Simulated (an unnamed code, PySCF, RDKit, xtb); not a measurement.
**CH2MgOSn: a search for the lowest isomer**

Only the formula CH2MgOSn is given. Aim: find the structure of lowest free energy at 298.15 K, then its properties.

The funnel: GFN2-xTB relaxations, single points with a density functional, relaxations at r2SCAN-D4/def2-SVP, harmonic vibrations, and a last energy at a higher level. All values are calculated.

6 further runs of the same task are left out: 6 set aside as unsound or not needed.

**1. Possible bonding patterns**

A program enumerates the bonding patterns with one Lewis structure each (two rings at most, one unusual centre or charged pair), with their diastereomers. O–O, O–halogen and N–halogen bonds and N–N–N chains are not drawn. That gives 84 candidates.

c022 [MgH][O][CH]=[Sn]; c027 [CH2]1[Mg][O][Sn]1; c028 [CH]1=[Sn]2[MgH-][O+]12; c048 [C]1[O][SnH2][Mg]1 (triplet); c050 [C]1[O][SnH2][Mg]1; c070 [CH]1=[Sn-][OH+][Mg]1; c072 [OH][Sn]1=[CH][Mg]1; c077 [CH2]1[O][Mg][Sn]1 (triplet); c078 [CH2]1[Mg-]2[O][Sn+]12; c081 [OH][Mg-]1[C+]=[SnH]1; c088 [CH]1=[SnH][Mg][O]1; c094 O[C]1=[SnH][Mg]1; c098 [O]=[Sn@@H-]1[CH+][Mg]1; c102 [MgH][C]1=[Sn-][OH+]1; c109 [CH]1=[Sn]=[O+][MgH-]1; c111 [OH][Mg][CH]=[Sn]; c131 O[C@@H]1[Mg][Sn]1 (triplet); c134 [CH2]1[O][Sn][Mg]1; c138 [CH]#[Sn][Mg][OH]; c144 [CH]#[Sn][O][MgH]; c158 [CH][Mg][SnH]=[O]; c163 [O]1[C+]2[SnH2][Mg-]12; c191 [CH2]1[O+]2[Mg][Sn-]12; c194 O=[C]1[Mg][SnH2]1; c203 [C+]#[SnH-][O][MgH]; c217 O[C]#[Sn][MgH]; c226 [CH2]1[O][Sn][Mg]1 (triplet); c288 [O]=[Sn]1[CH2][Mg]1; c290 [SnH][C@@H]1[O][Mg]1 (triplet); c299 [SnH][C@@H]1[O][Mg]1; c306 [SnH2]=[C]1[O][Mg]1; c312 O[C@@H]1[Mg][Sn]1; c319 O=[C]=[SnH][MgH]; c333 [C]1[Mg][O][SnH2]1; c359 [OH+]1[C@@H]2[Mg][Sn-]12; c386 [MgH][Sn]1=[CH][O]1; c422 [C+]#[Sn-]([OH])[MgH]; c425 [Mg]1[C@@H]2[SnH-][O+]12; c427 [C+]#[SnH-][Mg][OH]; c434 O=[C]1[MgH-][SnH+]1; and 44 more.

Candidates are built by distance geometry, with a force field where one applies, in up to four conformers (letters a to d). 16 starts with atoms placed at random are added, to find patterns that the rules miss.

**2. Cheap relaxation of all starts**

All 120 starts are relaxed the same way. One of them, c964a (enumerated, embedded by distance geometry and UFF), in full:

start.xyz reads:

```xyz
6
c964a
C     -1.791322    -0.967833    -0.361996
Mg    -1.646018     3.105114    -0.807882
O      0.341869     0.473267     1.595022
Sn    -0.955784     0.606133     0.282902
H     -2.209123    -1.877744    -0.696878
H     -2.145819     4.662454    -1.471039
```

Command:

```console
$ xtb start.xyz --gfn 2 --opt
```

The log of the run, cut to the lines that bear on the results:

```text
* xtb version 6.7.1
[...]
          :  # basis functions                  30          :
[...]
          :  # electrons                        18          :
[...]
          :  Hamiltonian                  GFN2-xTB          :
[...]
          :  net charge                          0          :
          :  unpaired electrons                  0          :
[...]
   *** convergence criteria satisfied after 23 iterations ***
[...]
   *** GEOMETRY OPTIMIZATION CONVERGED AFTER 38 ITERATIONS ***
[...]
   *** convergence criteria satisfied after 3 iterations ***
[...]
         ::                     SUMMARY                     ::
         :::::::::::::::::::::::::::::::::::::::::::::::::::::
         :: total energy              -9.739932426345 Eh    ::
         :: gradient norm              0.000286170695 Eh/a0 ::
         :: HOMO-LUMO gap              1.815168423769 eV    ::
         ::.................................................::
         :: SCC energy                -9.776301751920 Eh    ::
         :: -> isotropic ES            0.046035924584 Eh    ::
         :: -> anisotropic ES          0.013971041798 Eh    ::
         :: -> anisotropic XC         -0.003378168271 Eh    ::
         :: -> dispersion             -0.003673692902 Eh    ::
         :: repulsion energy           0.036369325575 Eh    ::
         :: add. restraining           0.000000000000 Eh    ::
         :: total charge              -0.000000000000 e     ::
         :::::::::::::::::::::::::::::::::::::::::::::::::::::
[...]
         9        2.0000           -0.3603417              -9.8054 (HOMO)
        10                         -0.2936355              -7.9902 (LUMO)
[...]
          | TOTAL ENERGY               -9.739932426345 Eh   |
          | GRADIENT NORM               0.000286170695 Eh/α |
          | HOMO-LUMO GAP               1.815168423769 eV   |
           -------------------------------------------------
[...]
```

**3. What the search left**

120 of the 120 relaxations converged; 60 ended on a minimum already found. 60 distinct structures remain, the lowest 22 here:

```
label             start            SMILES after     spin  energy (kcal/mol)           note
c299a             drawn    [CH]1[O][Mg][SnH]1 ‡  singlet                0.0  bonds changed
c191a  drawn and random      [Mg][O][CH2][Sn] ‡  singlet                5.1               
c027a             drawn    [CH2]1[Mg][O][Sn]1 ‡  singlet               11.1               
c319a             drawn    [O][C]1[MgH][SnH]1 ‡  singlet               18.3  bonds changed
c359a             drawn    [CH]1[OH][Mg][Sn]1 ‡  singlet               19.8  bonds changed
c806a  drawn and random    [CH]1[O][MgH][Sn]1 ‡  singlet               21.5  bonds changed
 c786            random      [O][C][Mg][SnH2] ‡  singlet               21.6               
c163a             drawn      [O][C][Mg][SnH2] ‡  singlet               22.4  bonds changed
c050a             drawn      [O][C][Mg][SnH2] ‡  singlet               22.6  bonds changed
 c926            random      [C][O][Mg][SnH2] ‡  singlet               22.9               
c614a  drawn and random    [C]1[O][MgH][SnH]1 ‡  singlet               23.4  bonds changed
c483a             drawn    [C]1[O][MgH][SnH]1 ‡  singlet               23.4  bonds changed
c594a             drawn      [C][O][Mg][SnH2] ‡  singlet               23.4  bonds changed
c077b             drawn      [CH2]1[O][Mg][Sn]1  triplet               23.9               
c624a             drawn       [MgH][O][CH]=[Sn]  singlet               24.2  bonds changed
c832a             drawn  [MgH]1[CH]2[Sn][O]12 ‡  singlet               25.3  bonds changed
c468a             drawn    [CH]1[O][SnH][Mg]1 ‡  singlet               26.5               
 c371  random and drawn    [CH]1[Mg][OH][Sn]1 ‡  singlet               27.3               
c134a             drawn    [CH2]1[O][Sn][Mg]1 ‡  singlet               27.8               
c860a             drawn    [CH]1[O][MgH][Sn]1 ‡  triplet               30.9  bonds changed
 c966  random and drawn    [CH]1[O][SnH][Mg]1 ‡  singlet               31.3               
c111a  drawn and random    [OH][Mg]1[CH][Sn]1 ‡  singlet               32.0  bonds changed
```

‡ marks the bonded skeleton alone, with all bonds drawn single: no Lewis structure was assigned that passes a check against the bond lengths.

GFN2-xTB has no spin polarisation, so it can't rank spin states and is rough for open shells.

**4. Second filter: single points**

A choice of the minima (the low ones first, few conformers of a pattern, up to a cap) and the lowest that fell apart get a single point at r2SCAN-D4/def2-SVP on the tight-binding geometry, and one at HF/STO-3G for comparison. The lowest singlets are also tried as triplets at the same geometry (label ending in t). Within 30 kcal/mol but not screened, among others: c050a, c371, c134a. The first, c299a:

input.yaml reads:

```yaml
crystal:
  periodic: [false, false, false]
  atoms:
    - {symbol: C, position_ang: [-1.757849, 1.719587, 0.137778]}
    - {symbol: Mg, position_ang: [-1.421102, 0.583683, -2.173262]}
    - {symbol: O, position_ang: [-1.667523, 2.351377, -0.907814]}
    - {symbol: Sn, position_ang: [-1.757609, -0.545605, 0.108601]}
    - {symbol: H, position_ang: [0.011770, -0.422473, 0.273766]}
    - {symbol: H, position_ang: [-1.844500, 2.338184, 1.057270]}
basis:
  gaussian: {orbitals: def2-SVP}
hamiltonian: {xc: {name: r2SCAN}, dispersion: d4}
scf: {lower_state_search: off}
```

Command:

```console
$ dft run input.yaml --threads 2 --pin off --max-ram 4350MiB --events-out events.jsonl --progress --plain --runs-dir runs
```

The log of the run, cut to the lines that bear on the results:

```text
Warning: RAYON_NUM_THREADS=2 ignored (pool sized by the plan → 2); use --threads N
Functional definition: r2SCAN
  name "r2SCAN"
[...]
887 factors; their error is unknown
[...]
mean field -14386.78771484 eV, -528.7046968055 hartree, gradient 5.0e-6 eV, S^2 0.000000; 0 other end points of the search recorded, 0 dependent functions left out
reference -14386.78772836 eV, -528.7046973022 hartree; 25, 25 occupied and 57, 57 virtual orbitals, 887 factors
Total energy: -14386.81877028 eV, -528.7058380717 hartree
Checks for a lower state left out: stability, starts, cluster_reference, orbital_swaps, neighbouring_geometries, increment
```

It took 1.5 s on 2 threads of Arm Neoverse V2, shared host.

Relative energies in kcal/mol, each column from its lowest structure that stays in one piece:

```
 label                  SMILES     spin  GFN2-xTB  HF/STO-3G  r2SCAN-D4/def2-SVP
 c027a    [CH2]1[Mg][O][Sn]1 ‡  singlet      11.1        0.0                 0.0
 c191a      [Mg][O][CH2][Sn] ‡  singlet       5.1       35.0                19.9
 c077b      [CH2]1[O][Mg][Sn]1  triplet      23.9       15.9                20.7
 c299a    [CH]1[O][Mg][SnH]1 ‡  singlet       0.0       15.5                24.3
 c319a    [O][C]1[MgH][SnH]1 ‡  singlet      18.3       24.1                28.8
 c806a    [CH]1[O][MgH][Sn]1 ‡  singlet      21.5       22.0                33.1
c191at      [Mg][O][CH2][Sn] ‡  triplet         –          –                34.4
c027at    [CH2]1[Mg][O][Sn]1 ‡  triplet         –          –                36.1
 c624a       [MgH][O][CH]=[Sn]  singlet      24.2       35.9                39.5
 c359a    [CH]1[OH][Mg][Sn]1 ‡  singlet      19.8       51.1                39.6
 c468a    [CH]1[O][SnH][Mg]1 ‡  singlet      26.5       42.6                41.3
  c786      [O][C][Mg][SnH2] ‡  singlet      21.6       49.9                44.8
 c832a  [MgH]1[CH]2[Sn][O]12 ‡  singlet      25.3       20.0                46.2
 c163a      [O][C][Mg][SnH2] ‡  singlet      22.4       48.1                47.1
  c926      [C][O][Mg][SnH2] ‡  singlet      22.9       53.3                47.7
 c594a      [C][O][Mg][SnH2] ‡  singlet      23.4       54.3                51.3
c299at    [CH]1[O][Mg][SnH]1 ‡  triplet         –          –                51.5
 c483a    [C]1[O][MgH][SnH]1 ‡  singlet      23.4       45.7                53.9
 c614a    [C]1[O][MgH][SnH]1 ‡  singlet      23.4       45.6                54.2
```

‡ marks the bonded skeleton alone, with all bonds drawn single: no Lewis structure was assigned that passes a check against the bond lengths.

Measured from c027a, GFN2-xTB misplaces c614a by 42 kcal/mol against r2SCAN-D4/def2-SVP, so minima dropped on its energies alone could hide the lowest isomer.

**5. A second chance for lost patterns**

Some ordinary bonding patterns rearranged or fell apart under GFN2-xTB. Their starts are relaxed at r2SCAN-D4/def2-SVP instead (label ending in r). The first, c072ar:

input.yaml reads:

```yaml
crystal:
  periodic: [false, false, false]
  atoms:
    - {symbol: C, position_ang: [-0.592810, 2.410636, -0.059571]}
    - {symbol: Mg, position_ang: [-2.210029, 2.316030, 1.465719]}
    - {symbol: O, position_ang: [-1.814630, -1.211542, -0.795221]}
    - {symbol: Sn, position_ang: [-1.562645, 0.670989, -0.063503]}
    - {symbol: H, position_ang: [-2.476975, -1.068848, -1.533637]}
    - {symbol: H, position_ang: [0.243725, 3.020486, -0.490739]}
basis:
  gaussian:
    orbitals: def2-SVP
hamiltonian:
  xc: {name: r2SCAN}
  dispersion: d4
scf:
  lower_state_search: "off"
relax:
  f_tol: 0.01
```

Command:

```console
$ dft run input.yaml --threads 2 --pin off --max-ram 4350MiB --events-out events.jsonl --progress --plain --runs-dir runs
```

The log of the run, cut to the lines that bear on the results:

```text
Warning: RAYON_NUM_THREADS=2 ignored (pool sized by the plan → 2); use --threads N
[...]
[... 2 set-up lines as earlier in the session ...]
[...]
887 factors; their error is unknown
[...]
mean field -14384.25039652 eV, -528.6114520768 hartree, gradient 6.3e-6 eV, S^2 0.000000; 0 other end points of the search recorded, 0 dependent functions left out
[...]
reference -14384.25040938 eV, -528.6114525498 hartree; 25, 25 occupied and 57, 57 virtual orbitals, 887 factors
[...]
Atom 2 at    -1.581053    -0.684828    -1.366502 Å, force    -0.001487    -0.000283    -0.000084 eV/Å
Atom 3 at    -2.073547     0.621670     0.090814 Å, force    -0.000055    -0.001069    -0.000608 eV/Å
Atom 4 at    -2.177359    -1.446970    -1.389946 Å, force     0.000648    -0.000643    -0.000151 eV/Å
Atom 5 at     0.089821     2.511938    -0.542242 Å, force     0.001076    -0.000580    -0.001111 eV/Å
Dipole moment:    -0.512156     0.433489     0.816225 e Å
Checks for a lower state left out: stability, starts, cluster_reference, orbital_swaps, neighbouring_geometries, increment
```

It took 30 s on 2 threads of Arm Neoverse V2, shared host.

Energies at r2SCAN-D4/def2-SVP after that relaxation, from the lowest structure of the screen (which was not relaxed at this level):

```
 label               SMILES     spin  energy (kcal/mol)
c072ar  [OH][Sn]1=[CH][Mg]1  singlet               56.5
c288ar  [O]=[Sn]1[CH2][Mg]1  singlet               62.4
```

**6. Refinement at r2SCAN-D4/def2-SVP**

3 candidates are relaxed at r2SCAN-D4/def2-SVP (chosen among the lowest in one piece, with other spins of them). The first, c027a:

input.yaml reads:

```yaml
crystal:
  periodic: [false, false, false]
  atoms:
    - {symbol: C, position_ang: [-1.123086, 0.950872, -1.006264]}
    - {symbol: Mg, position_ang: [-1.350943, 2.446775, 0.519753]}
    - {symbol: O, position_ang: [-2.074213, 1.168854, 1.615721]}
    - {symbol: Sn, position_ang: [-2.040322, -0.430082, 0.533572]}
    - {symbol: H, position_ang: [-1.692640, 1.195161, -1.910800]}
    - {symbol: H, position_ang: [-0.074330, 0.810145, -1.293388]}
basis:
  gaussian:
    orbitals: def2-SVP
hamiltonian:
  xc: r2scan
  dispersion: d4
scf:
  lower_state_search: off
relax:
  f_tol: 0.003
```

Command:

```console
$ dft run input.yaml --threads 2 --pin off --max-ram 4350MiB --events-out events.jsonl --progress --plain --runs-dir runs
```

The log of the run, cut to the lines that bear on the results:

```text
Warning: RAYON_NUM_THREADS=2 ignored (pool sized by the plan → 2); use --threads N
[...]
[... 2 set-up lines as earlier in the session ...]
[...]
887 factors; their error is unknown
[...]
mean field -14387.84290136 eV, -528.7434741946 hartree, gradient 6.1e-6 eV, S^2 0.000000; 0 other end points of the search recorded, 0 dependent functions left out
[...]
reference -14387.84291529 eV, -528.7434747066 hartree; 25, 25 occupied and 57, 57 virtual orbitals, 887 factors
[...]
Atom 2 at    -2.123240     1.180835     1.752039 Å, force    -0.000257    -0.000572    -0.000114 eV/Å
Atom 3 at    -2.010697    -0.374056     0.490929 Å, force     0.000400     0.001085    -0.000291 eV/Å
Atom 4 at    -1.689523     1.141848    -1.957389 Å, force     0.000354    -0.000562     0.000762 eV/Å
Atom 5 at    -0.068052     0.755875    -1.338118 Å, force    -0.001089     0.000334     0.000595 eV/Å
Dipole moment:     0.195802     0.502510    -0.199780 e Å
Checks for a lower state left out: stability, starts, cluster_reference, orbital_swaps, neighbouring_geometries, increment
```

It took 12 s on 2 threads of Arm Neoverse V2, shared host.

Energy change by step (eV): 0.0000, -0.1476, -0.2098, -0.2139, -0.2146, -0.2154, -0.2154.

After the run. Bond lengths: C1–Mg2 2.103 Å, Mg2–O3 1.880 Å, C1–Sn4 2.264 Å, O3–Sn4 2.005 Å, C1–H5 1.108 Å, C1–H6 1.108 Å. Some angles: C1–Mg2–O3 96.2°, Mg2–C1–Sn4 81.5°, Mg2–O3–Sn4 94.4°, C1–Sn4–O3 87.9°, Mg2–C1–H5 119.4°, Mg2–C1–H6 119.5°.

**7. The relaxed candidates**

```
label     spin  r2SCAN-D4/def2-SVP (kcal/mol)  r2SCAN-D4/def2-SVP, relaxed (kcal/mol)  time                              note
c027a  singlet                            0.0                                     0.0  12 s                                  
c191a  singlet                           19.9                                    17.8  14 s                                  
c077b  triplet                           20.7                                    21.1  61 s  rearranged to [CH2][O][Mg][Sn] ‡
```

‡ marks the bonded skeleton alone, with all bonds drawn single: no Lewis structure was assigned that passes a check against the bond lengths.

c027a: Bond lengths: C1–Mg2 2.103 Å, Mg2–O3 1.880 Å, C1–Sn4 2.264 Å, O3–Sn4 2.005 Å, C1–H5 1.108 Å, C1–H6 1.108 Å. Some angles: C1–Mg2–O3 96.2°, Mg2–C1–Sn4 81.5°, Mg2–O3–Sn4 94.4°, C1–Sn4–O3 87.9°, Mg2–C1–H5 119.4°, Mg2–C1–H6 119.5°.

c191a: Bond lengths: C1–O3 1.406 Å, Mg2–O3 1.988 Å, C1–Sn4 2.235 Å, C1–H5 1.102 Å, C1–H6 1.104 Å. Angles: C1–O3–Mg2 115.3°, O3–C1–Sn4 76.0°, O3–C1–H5 116.5°, O3–C1–H6 112.4°, Sn4–C1–H5 122.8°, Sn4–C1–H6 113.4°, H5–C1–H6 111.3°.

c077b: Bond lengths: C1–O3 1.306 Å, Mg2–O3 1.961 Å, Mg2–Sn4 2.797 Å, C1–H5 1.106 Å, C1–H6 1.106 Å. Angles: C1–O3–Mg2 115.2°, O3–Mg2–Sn4 80.4°, O3–C1–H5 118.4°, O3–C1–H6 118.4°, H5–C1–H6 115.7°.

**8. Are they minima? Harmonic frequencies**

The lowest few in one piece go on as finalists. Harmonic vibrations at r2SCAN-D4/def2-SVP test each finalist and give the zero-point energy and the thermal terms. The first, c027a:

input.yaml reads:

```yaml
basis:
  gaussian: {orbitals: def2-SVP}
crystal:
  periodic: [false, false, false]
  atoms:
    - {symbol: C, position_ang: [-1.095185, 1.032269, -1.029158]}
    - {symbol: Mg, position_ang: [-1.368837, 2.404953, 0.540291]}
    - {symbol: O, position_ang: [-2.123240, 1.180835, 1.752039]}
    - {symbol: Sn, position_ang: [-2.010697, -0.374056, 0.490929]}
    - {symbol: H, position_ang: [-1.689523, 1.141848, -1.957389]}
    - {symbol: H, position_ang: [-0.068052, 0.755875, -1.338118]}
hamiltonian: {xc: r2scan, dispersion: d4}
scf: {lower_state_search: off}
phonons: {}
```

Command:

```console
$ dft run input.yaml --threads 2 --pin off --max-ram 4350MiB --events-out events.jsonl --progress --plain --runs-dir runs
```

The log of the run, cut to the lines that bear on the results:

```text
Warning: RAYON_NUM_THREADS=2 ignored (pool sized by the plan → 2); use --threads N
[... 2 set-up lines as earlier in the session ...]
[...]
887 factors; their error is unknown
[...]
mean field -14388.05884576 eV, -528.7514100050 hartree, gradient 2.0e-6 eV, S^2 0.000000; 0 other end points of the search recorded, 0 dependent functions left out
[...]
reference -14388.05885990 eV, -528.7514105247 hartree; 25, 25 occupied and 57, 57 virtual orbitals, 887 factors
[...]
Atom 4 at    -1.689523     1.141848    -1.957389 Å, force     0.000336    -0.000569     0.000733 eV/Å
Atom 5 at    -0.068052     0.755875    -1.338118 Å, force    -0.001099     0.000327     0.000596 eV/Å
Dipole moment:     0.195802     0.502510    -0.199781 e Å
Vibrations: 135.07 303.91 384.41 414.79 541.94 585.01 626.29 631.97 761.28 1323.88 3027.99 3099.97 cm⁻¹, zero-point energy 0.733770 eV
Checks for a lower state left out: stability, starts, cluster_reference, orbital_swaps, neighbouring_geometries, increment
```

It took 49 s on 2 threads of Arm Neoverse V2, shared host.

**9. Thermal terms of the finalists**

At 298.15 K and 1 atm, ideal gas, rigid rotor and harmonic oscillator:

```
label                SMILES     spin  point group  lowest mode (cm⁻¹)  zero-point (kcal/mol)  G − E (kcal/mol)
c027a  [CH2]1[Mg][O][Sn]1 ‡  singlet           Cs                 135                   16.9              -1.9
c191a    [Mg][O][CH2][Sn] ‡  singlet           C1                 169                   18.5              -0.9
c077b    [CH2][O][Mg][Sn] ‡  triplet           Cs                 141                   18.3              -1.7
```

Chiral structures get −RT ln 2 for their mirror image.

‡ marks the bonded skeleton alone, with all bonds drawn single: no Lewis structure was assigned that passes a check against the bond lengths.

**10. The final energy**

Single points at CCSD(T)/def2-TZVP on the refined geometries decide the order.

c027a, CCSD(T)/def2-TZVP:

Edit input.yaml of step 8 so:

```diff
@@ -1,3 +1 @@
-basis:
-  gaussian: {orbitals: def2-SVP}
 crystal:
@@ -11,4 +9,7 @@
     - {symbol: H, position_ang: [-0.068052, 0.755875, -1.338118]}
-hamiltonian: {xc: r2scan, dispersion: d4}
-scf: {lower_state_search: off}
-phonons: {}
+basis:
+  gaussian:
+    orbitals: def2-TZVP
+correlation:
+  method: ccsd_t
+  frozen_orbitals: {O: 1, C: 1, H: 0, Mg: 1, Sn: 4}
```

Command:

```console
$ dft run input.yaml --threads 2 --pin off --max-ram 4350MiB --events-out events.jsonl --progress --plain --runs-dir runs
```

The log of the run, cut to the lines that bear on the results:

```text
Warning: RAYON_NUM_THREADS=2 ignored (pool sized by the plan → 2); use --threads N
Functional definition: HF
  name "HF"
[...]
1261 factors; integrals over basis functions are off by at most 8.0e-4 eV
[...]
mean field -14337.50717496 eV, -526.8936703683 hartree, gradient 9.8e-6 eV, S^2 0.000000; 2 other end points of the search recorded, 0 dependent functions left out; unrestricted orbitals would lower it
7 core orbitals not correlated: weight in the atoms' cores, before any rotation towards them, 1.000 or more for the frozen orbitals, at most 0.000 for the correlated occupied ones
reference -14337.50717496 eV, -526.8936703683 hartree; 18, 18 occupied and 131, 131 virtual orbitals, 1261 factors
second order -25.28316646 eV of doubles, -0.00000000 eV of singles
cycle   1  -24.35280400 eV  change    9.3e-1 eV  update   1.6e-1
[...]
cycle  12  -25.19596834 eV  change   -1.4e-5 eV  update   2.0e-5
perturbative correction -0.98160970 eV, -0.0360734910 hartree
Total energy: -14363.68475300 eV, -527.8556786174 hartree
```

Run time: 57 s. Hardware: 2 threads of Arm Neoverse V2, shared host; peak memory 1.5 GiB.

[end of part 1 of 2]
